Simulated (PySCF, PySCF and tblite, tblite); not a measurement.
# C7H12O: conformers and averaged spectra, part 3 of 4

PySCF and tblite. Atoms count from 0. The steps go on from the part before.

### 16 Couplings, conformer 1: B3LYP/pcSseg-1+pcJ-1

Job settings and geometry (Å):

```
{"job": {"xc": "B3LYP", "basis": {"default": "pcSseg-1", "H": "pcJ-1"}, "nuclei": ["H", "F", "P", "Si", "B"], "kind": "j"}, "charge": 0, "multiplicity": 1}
O      3.162514    -0.270541    -0.874606
C      2.481554     0.469065    -0.216418
C      1.080066     0.175837     0.248141
C      0.130871     1.300543    -0.186825
C     -1.291370     1.038923     0.296151
C     -1.792991    -0.328350    -0.157010
C     -0.847381    -1.442385     0.280654
C      0.577502    -1.189995    -0.198958
H      2.870384     1.475872     0.097755
H      1.128300     0.204782     1.357083
H      0.137734     1.362277    -1.290336
H      0.494557     2.273456     0.184123
H     -1.311162     1.087064     1.400132
H     -1.963119     1.835693    -0.061832
H     -2.808459    -0.509916     0.230352
H     -1.875163    -0.335633    -1.259220
H     -1.204529    -2.416458    -0.090277
H     -0.854357    -1.511123     1.383959
H      0.617440    -1.232898    -1.301325
H      1.262461    -1.975534     0.155424
```

Output:

```text
coarse grid: 16128 points
cycle   1  E = -348.9407009620  dE =  9.232e-01  |g| = 8.768e-01  |ddm| = 3.474e+00
cycle   2  E = -348.4129433411  dE =  5.278e-01  |g| = 1.842e+00  |ddm| = 2.960e+00
cycle   3  E = -349.0923073541  dE = -6.794e-01  |g| = 2.166e-01  |ddm| = 2.386e+00
cycle   4  E = -349.1014805307  dE = -9.173e-03  |g| = 1.018e-01  |ddm| = 2.741e-01
cycle   5  E = -349.1038138255  dE = -2.333e-03  |g| = 1.734e-02  |ddm| = 1.057e-01
cycle   6  E = -349.1038779147  dE = -6.409e-05  |g| = 4.619e-03  |ddm| = 1.951e-02
cycle   7  E = -349.1038823818  dE = -4.467e-06  |g| = 1.193e-03  |ddm| = 6.143e-03
final grid: 154128 points
cycle   8  E = -349.1809377437  dE = -4.791e-05  |g| = 8.841e-03  |ddm| = 2.770e-02
cycle   9  E = -349.1808990350  dE =  3.871e-05  |g| = 1.640e-02  |ddm| = 2.029e-02
cycle  10  E = -349.1809543133  dE = -5.528e-05  |g| = 2.444e-03  |ddm| = 1.478e-02
cycle  11  E = -349.1809555073  dE = -1.194e-06  |g| = 2.910e-04  |ddm| = 2.223e-03
cycle  12  E = -349.1809555240  dE = -1.664e-08  |g| = 1.121e-04  |ddm| = 4.003e-04
cycle  13  E = -349.1809555268  dE = -2.803e-09  |g| = 2.534e-05  |ddm| = 1.184e-04
cycle  14  E = -349.1809555269  dE = -1.405e-10  |g| = 4.630e-06  |ddm| = 2.316e-05
converged SCF energy = -349.1809555269

Indirect spin-spin couplings (Hz)
  i      j    bonds     total        FC       PSO       DSO        SD
  8 H    9 H    3      0.303     0.285     0.035    -0.017         -
  8 H   14 H    6     -0.206    -0.061     0.919    -1.063         -
  8 H   16 H    5      1.003     1.177     1.100    -1.274         -
  8 H   18 H    4     -0.758    -0.493     1.200    -1.465         -
  8 H   19 H    4     -0.725    -0.452     1.217    -1.491         -
  9 H   10 H    3     14.257    14.596     2.125    -2.465         -
  9 H   11 H    3      3.781     3.739    -0.113     0.155         -
  9 H   13 H    4     -0.326    -0.128     1.154    -1.352         -
  9 H   15 H    5     -0.265    -0.032     1.146    -1.379         -
  9 H   16 H    4     -0.535    -0.333     1.166    -1.368         -
  9 H   18 H    3     12.465    12.809     2.125    -2.469         -
  9 H   19 H    3      3.653     3.644    -0.074     0.083         -
 10 H   11 H    2    -14.402   -14.434     1.682    -1.650         -
 10 H   12 H    3     14.106    14.483     2.171    -2.548         -
 10 H   13 H    3      4.101     4.144     0.033    -0.076         -
 10 H   14 H    4     -0.535    -0.320     1.200    -1.416         -
 10 H   17 H    5     -0.244     0.001     1.185    -1.430         -
 10 H   19 H    4     -0.587    -0.376     1.217    -1.428         -
 11 H   12 H    3      4.129     4.165     0.020    -0.056         -
 11 H   13 H    3      3.440     3.524     0.170    -0.253         -
 11 H   14 H    4      1.245     1.454     1.425    -1.634         -
 11 H   15 H    4     -0.585    -0.370     1.198    -1.414         -
 11 H   16 H    5      0.308     0.561     1.429    -1.681         -
 11 H   18 H    4     -0.503    -0.294     1.209    -1.418         -
 11 H   19 H    4      1.889     2.114     1.479    -1.704         -
 12 H   13 H    2    -14.795   -14.783     1.847    -1.860         -
 12 H   14 H    3      4.047     4.104     0.101    -0.159         -
 12 H   15 H    3     14.202    14.593     2.220    -2.610         -
 12 H   16 H    4     -0.574    -0.351     1.233    -1.457         -
 12 H   17 H    4     -0.159    -0.335    -1.222     1.399         -
 12 H   18 H    5     -0.250    -0.008     1.174    -1.415         -
 13 H   14 H    3      3.257     3.355     0.241    -0.340         -
 13 H   15 H    3      4.129     4.186     0.092    -0.149         -
 13 H   16 H    4      1.306     1.520     1.454    -1.668         -
 13 H   17 H    4     -0.602    -0.379     1.232    -1.456         -
 13 H   19 H    5      0.326     0.577     1.422    -1.673         -
 14 H   15 H    2    -15.002   -14.991     1.856    -1.867         -
 14 H   16 H    3      3.223     3.323     0.242    -0.342         -
 14 H   17 H    3      4.111     4.166     0.091    -0.146         -
 14 H   18 H    4     -0.568    -0.357     1.190    -1.401         -
 14 H   19 H    4      1.400     1.603     1.416    -1.620         -
 15 H   16 H    3      4.155     4.209     0.083    -0.137         -
 15 H   17 H    3     14.196    14.584     2.217    -2.605         -
 15 H   19 H    4     -0.584    -0.377     1.187    -1.394         -
 16 H   17 H    2    -15.046   -15.042     1.829    -1.834         -
 16 H   18 H    3      4.384     4.420     0.017    -0.052         -
 16 H   19 H    3      3.374     3.450     0.162    -0.238         -
 17 H   18 H    3     14.805    15.172     2.151    -2.517         -
 17 H   19 H    3      4.124     4.158     0.015    -0.049         -
 18 H   19 H    2    -16.164   -16.241     1.522    -1.445         -
```

Run time: 71 s. Hardware: 1 thread of Arm Neoverse V2, shared host; peak memory 1.2 GiB.

Key values: HOMO -7.04 eV, LUMO -0.81 eV; dipole 2.84 D.

### 17 Couplings, conformer 2: B3LYP/pcSseg-1+pcJ-1

Job settings and geometry (Å):

```
{"job": {"xc": "B3LYP", "basis": {"default": "pcSseg-1", "H": "pcJ-1"}, "nuclei": ["H", "F", "P", "Si", "B"], "kind": "j"}, "charge": 0, "multiplicity": 1}
O     -2.430393    -0.547223    -1.227114
C     -2.084424     0.238248    -0.386028
C     -1.056504    -0.022384     0.689657
C     -0.309605    -1.337970     0.484286
C      0.706340    -1.248642    -0.651549
C      1.657280    -0.070394    -0.468393
C      0.891447     1.240052    -0.319151
C     -0.105641     1.171961     0.833294
H     -2.550678     1.260455    -0.334193
H     -1.664648    -0.081365     1.614872
H     -1.033854    -2.141690     0.282941
H      0.209816    -1.595226     1.423516
H      1.271818    -2.191612    -0.721018
H      0.165845    -1.140296    -1.606770
H      2.274583    -0.232171     0.434521
H      2.358960    -0.008678    -1.315760
H      0.351736     1.452872    -1.260615
H      1.585826     2.081879    -0.166666
H     -0.683720     2.109440     0.904472
H      0.440666     1.073422     1.786661
```

Output:

```text
coarse grid: 16128 points
cycle   1  E = -348.9386138731  dE =  9.212e-01  |g| = 8.778e-01  |ddm| = 3.453e+00
cycle   2  E = -348.4046384894  dE =  5.340e-01  |g| = 1.847e+00  |ddm| = 2.783e+00
cycle   3  E = -349.0903798674  dE = -6.857e-01  |g| = 2.205e-01  |ddm| = 2.249e+00
cycle   4  E = -349.0997776011  dE = -9.398e-03  |g| = 1.044e-01  |ddm| = 2.745e-01
cycle   5  E = -349.1022274363  dE = -2.450e-03  |g| = 1.586e-02  |ddm| = 1.063e-01
cycle   6  E = -349.1022810719  dE = -5.364e-05  |g| = 3.534e-03  |ddm| = 1.862e-02
cycle   7  E = -349.1022834436  dE = -2.372e-06  |g| = 1.206e-03  |ddm| = 4.542e-03
final grid: 154128 points
cycle   8  E = -349.1799651638  dE = -5.324e-05  |g| = 8.045e-03  |ddm| = 3.609e-02
cycle   9  E = -349.1799346223  dE =  3.054e-05  |g| = 1.462e-02  |ddm| = 1.782e-02
cycle  10  E = -349.1799790207  dE = -4.440e-05  |g| = 2.313e-03  |ddm| = 1.253e-02
cycle  11  E = -349.1799800592  dE = -1.039e-06  |g| = 3.270e-04  |ddm| = 2.075e-03
cycle  12  E = -349.1799800808  dE = -2.160e-08  |g| = 9.315e-05  |ddm| = 4.069e-04
cycle  13  E = -349.1799800826  dE = -1.803e-09  |g| = 2.637e-05  |ddm| = 9.472e-05
cycle  14  E = -349.1799800828  dE = -1.556e-10  |g| = 4.723e-06  |ddm| = 2.540e-05
converged SCF energy = -349.1799800828

Indirect spin-spin couplings (Hz)
  i      j    bonds     total        FC       PSO       DSO        SD
  8 H    9 H    3     -0.077    -0.068     0.229    -0.238         -
  8 H   10 H    4     -0.535    -0.229     1.287    -1.594         -
  8 H   11 H    4      1.828     2.044     1.451    -1.667         -
  8 H   16 H    5      0.162     0.026    -0.791     0.928         -
  8 H   17 H    5     -0.153    -0.061     0.567    -0.659         -
  8 H   19 H    4     -0.364    -0.214     1.044    -1.194         -
  9 H   10 H    3      2.323     2.356     0.121    -0.155         -
  9 H   11 H    3      5.584     5.545    -0.306     0.345         -
  9 H   12 H    4      0.804     1.006     1.398    -1.600         -
  9 H   13 H    4     -0.871    -0.624     1.326    -1.573         -
  9 H   15 H    5      0.350     0.601     1.425    -1.677         -
  9 H   16 H    4     -0.711    -0.488     1.311    -1.534         -
  9 H   17 H    4      0.849     1.042     1.402    -1.594         -
  9 H   18 H    3      2.428     2.433     0.097    -0.102         -
  9 H   19 H    3      7.426     7.387    -0.303     0.342         -
 10 H   11 H    2    -14.570   -14.591     1.742    -1.722         -
 10 H   12 H    3      3.051     3.115     0.139    -0.203         -
 10 H   13 H    3      4.573     4.572    -0.240     0.241         -
 10 H   14 H    4     -0.556    -0.347     1.204    -1.413         -
 10 H   15 H    4      1.317     1.521     1.408    -1.611         -
 10 H   17 H    5      0.480     0.734     1.437    -1.691         -
 10 H   18 H    4      1.857     2.084     1.474    -1.700         -
 10 H   19 H    4     -0.382    -0.174     1.221    -1.429         -
 11 H   12 H    3      4.849     4.886    -0.004    -0.033         -
 11 H   13 H    3     14.528    14.891     2.129    -2.492         -
 11 H   15 H    4     -0.636    -0.416     1.210    -1.429         -
 11 H   16 H    5     -0.244     0.004     1.190    -1.439         -
 11 H   18 H    4     -0.428    -0.222     1.219    -1.425         -
 12 H   13 H    2    -15.492   -15.515     1.721    -1.697         -
 12 H   14 H    3      4.183     4.235     0.083    -0.136         -
 12 H   15 H    3      3.288     3.382     0.209    -0.302         -
 12 H   16 H    4     -0.554    -0.340     1.192    -1.407         -
 12 H   17 H    4      1.376     1.589     1.444    -1.658         -
 12 H   18 H    5      0.418     0.673     1.439    -1.694         -
 13 H   14 H    3     14.818    15.187     2.158    -2.527         -
 13 H   15 H    3      4.220     4.255     0.017    -0.051         -
 13 H   17 H    4     -0.573    -0.362     1.172    -1.383         -
 13 H   19 H    5     -0.249     0.002     1.177    -1.427         -
 14 H   15 H    2    -14.791   -14.785     1.837    -1.842         -
 14 H   16 H    3     14.223    14.601     2.174    -2.552         -
 14 H   17 H    3      3.900     3.958     0.104    -0.162         -
 14 H   18 H    4     -0.566    -0.353     1.196    -1.409         -
 15 H   16 H    3      3.933     3.976     0.039    -0.082         -
 15 H   17 H    3      3.509     3.603     0.205    -0.298         -
 15 H   18 H    4      1.370     1.579     1.426    -1.634         -
 15 H   19 H    4     -0.583    -0.364     1.209    -1.428         -
 16 H   17 H    2    -15.070   -15.088     1.755    -1.737         -
 16 H   18 H    3      4.226     4.255    -0.038     0.009         -
 16 H   19 H    3     15.422    15.794     2.163    -2.536         -
 17 H   18 H    3      3.204     3.283     0.152    -0.230         -
 17 H   19 H    3      4.347     4.397     0.063    -0.113         -
 18 H   19 H    2    -15.397   -15.417     1.729    -1.710         -
```

It took 72 s on 1 thread of Arm Neoverse V2, shared host; peak memory 1.2 GiB.

This run: HOMO -7.05 eV, LUMO -0.89 eV; dipole 2.62 D.

### 18 Couplings, conformer 3: B3LYP/pcSseg-1+pcJ-1

Job settings and geometry (Å):

```
{"job": {"xc": "B3LYP", "basis": {"default": "pcSseg-1", "H": "pcJ-1"}, "nuclei": ["H", "F", "P", "Si", "B"], "kind": "j"}, "charge": 0, "multiplicity": 1}
O      3.475026    -0.162777     0.790548
C      2.519767    -0.104115     0.064341
C      1.085419    -0.051710     0.514370
C      0.425743     1.248622     0.038568
C     -1.050235     1.299818     0.417962
C     -1.806163     0.081914    -0.101342
C     -1.155800    -1.214784     0.367646
C      0.319904    -1.272313    -0.011611
H      2.649983    -0.085237    -1.054016
H      1.101120    -0.074344     1.617584
H      0.523697     1.319231    -1.061028
H      0.962180     2.115522     0.457106
H     -1.137735     1.341246     1.518506
H     -1.503901     2.228321     0.035643
H     -2.859888     0.119648     0.218390
H     -1.816059     0.104412    -1.206328
H     -1.684920    -2.086039    -0.050665
H     -1.248333    -1.292759     1.465776
H      0.413832    -1.307049    -1.113305
H      0.781215    -2.196928     0.371461
```

Output:

```text
coarse grid: 16128 points
cycle   1  E = -348.9437610023  dE =  9.114e-01  |g| = 8.685e-01  |ddm| = 3.468e+00
cycle   2  E = -348.4470451675  dE =  4.967e-01  |g| = 1.803e+00  |ddm| = 2.566e+00
cycle   3  E = -349.0906926538  dE = -6.436e-01  |g| = 2.218e-01  |ddm| = 2.040e+00
cycle   4  E = -349.1006174525  dE = -9.925e-03  |g| = 9.839e-02  |ddm| = 2.621e-01
cycle   5  E = -349.1027926204  dE = -2.175e-03  |g| = 1.792e-02  |ddm| = 9.837e-02
cycle   6  E = -349.1028613164  dE = -6.870e-05  |g| = 4.864e-03  |ddm| = 1.991e-02
cycle   7  E = -349.1028662746  dE = -4.958e-06  |g| = 1.180e-03  |ddm| = 5.862e-03
final grid: 154128 points
cycle   8  E = -349.1797036754  dE = -5.911e-05  |g| = 7.899e-03  |ddm| = 3.535e-02
cycle   9  E = -349.1796734458  dE =  3.023e-05  |g| = 1.448e-02  |ddm| = 1.645e-02
cycle  10  E = -349.1797169953  dE = -4.355e-05  |g| = 2.319e-03  |ddm| = 1.178e-02
cycle  11  E = -349.1797180239  dE = -1.029e-06  |g| = 3.581e-04  |ddm| = 1.987e-03
cycle  12  E = -349.1797180505  dE = -2.656e-08  |g| = 1.221e-04  |ddm| = 4.712e-04
cycle  13  E = -349.1797180537  dE = -3.291e-09  |g| = 2.598e-05  |ddm| = 1.180e-04
cycle  14  E = -349.1797180539  dE = -1.517e-10  |g| = 3.867e-06  |ddm| = 2.460e-05
converged SCF energy = -349.1797180539

Indirect spin-spin couplings (Hz)
  i      j    bonds     total        FC       PSO       DSO        SD
  8 H    9 H    3      5.688     6.120     2.140    -2.571         -
  8 H   12 H    5      0.177     0.324     0.964    -1.111         -
  8 H   14 H    6     -0.173    -0.036     0.860    -0.998         -
  8 H   17 H    5      0.179     0.326     0.965    -1.112         -
  9 H   10 H    3     13.066    13.400     2.122    -2.456         -
  9 H   11 H    3      4.263     4.244    -0.130     0.149         -
  9 H   13 H    4     -0.564    -0.369     1.150    -1.345         -
  9 H   15 H    5     -0.217     0.012     1.148    -1.377         -
  9 H   16 H    4     -0.563    -0.368     1.150    -1.345         -
  9 H   18 H    3     13.073    13.407     2.122    -2.456         -
  9 H   19 H    3      4.264     4.246    -0.131     0.150         -
 10 H   11 H    2    -14.479   -14.513     1.679    -1.644         -
 10 H   12 H    3     14.325    14.702     2.168    -2.545         -
 10 H   13 H    3      4.389     4.429     0.028    -0.069         -
 10 H   14 H    4     -0.549    -0.335     1.208    -1.422         -
 10 H   17 H    5     -0.244    -0.000     1.187    -1.430         -
 10 H   19 H    4     -0.598    -0.393     1.232    -1.437         -
 11 H   12 H    3      4.149     4.188     0.007    -0.046         -
 11 H   13 H    3      3.351     3.433     0.160    -0.242         -
 11 H   14 H    4      1.305     1.512     1.424    -1.632         -
 11 H   15 H    4     -0.581    -0.368     1.202    -1.415         -
 11 H   16 H    5      0.487     0.738     1.431    -1.682         -
 11 H   18 H    4     -0.598    -0.393     1.232    -1.437         -
 11 H   19 H    4      1.735     1.952     1.492    -1.709         -
 12 H   13 H    2    -15.009   -14.995     1.847    -1.860         -
 12 H   14 H    3      4.150     4.206     0.096    -0.152         -
 12 H   15 H    3     14.306    14.696     2.225    -2.615         -
 12 H   16 H    4     -0.601    -0.379     1.240    -1.463         -
 12 H   17 H    4     -0.152    -0.330    -1.221     1.399         -
 12 H   18 H    5     -0.244    -0.000     1.187    -1.430         -
 13 H   14 H    3      3.276     3.377     0.254    -0.356         -
 13 H   15 H    3      4.157     4.212     0.092    -0.147         -
 13 H   16 H    4      1.124     1.339     1.459    -1.674         -
 13 H   17 H    4     -0.602    -0.379     1.240    -1.463         -
 13 H   19 H    5      0.487     0.738     1.431    -1.682         -
 14 H   15 H    2    -14.996   -14.984     1.860    -1.873         -
 14 H   16 H    3      3.277     3.378     0.254    -0.355         -
 14 H   17 H    3      4.151     4.207     0.095    -0.151         -
 14 H   18 H    4     -0.549    -0.335     1.208    -1.422         -
 14 H   19 H    4      1.306     1.513     1.424    -1.632         -
 15 H   16 H    3      4.158     4.213     0.092    -0.147         -
 15 H   17 H    3     14.308    14.698     2.225    -2.615         -
 15 H   19 H    4     -0.581    -0.368     1.202    -1.415         -
 16 H   17 H    2    -15.014   -15.001     1.846    -1.860         -
 16 H   18 H    3      4.393     4.434     0.028    -0.069         -
 16 H   19 H    3      3.349     3.431     0.161    -0.242         -
 17 H   18 H    3     14.329    14.705     2.168    -2.545         -
 17 H   19 H    3      4.153     4.192     0.006    -0.044         -
 18 H   19 H    2    -14.476   -14.510     1.678    -1.644         -
```

Run time: 71 s. Hardware: 1 thread of Arm Neoverse V2, shared host; peak memory 1.2 GiB.

In short: HOMO -6.95 eV, LUMO -0.83 eV; dipole 3.12 D.

(Part 3 of 4 ends here.)
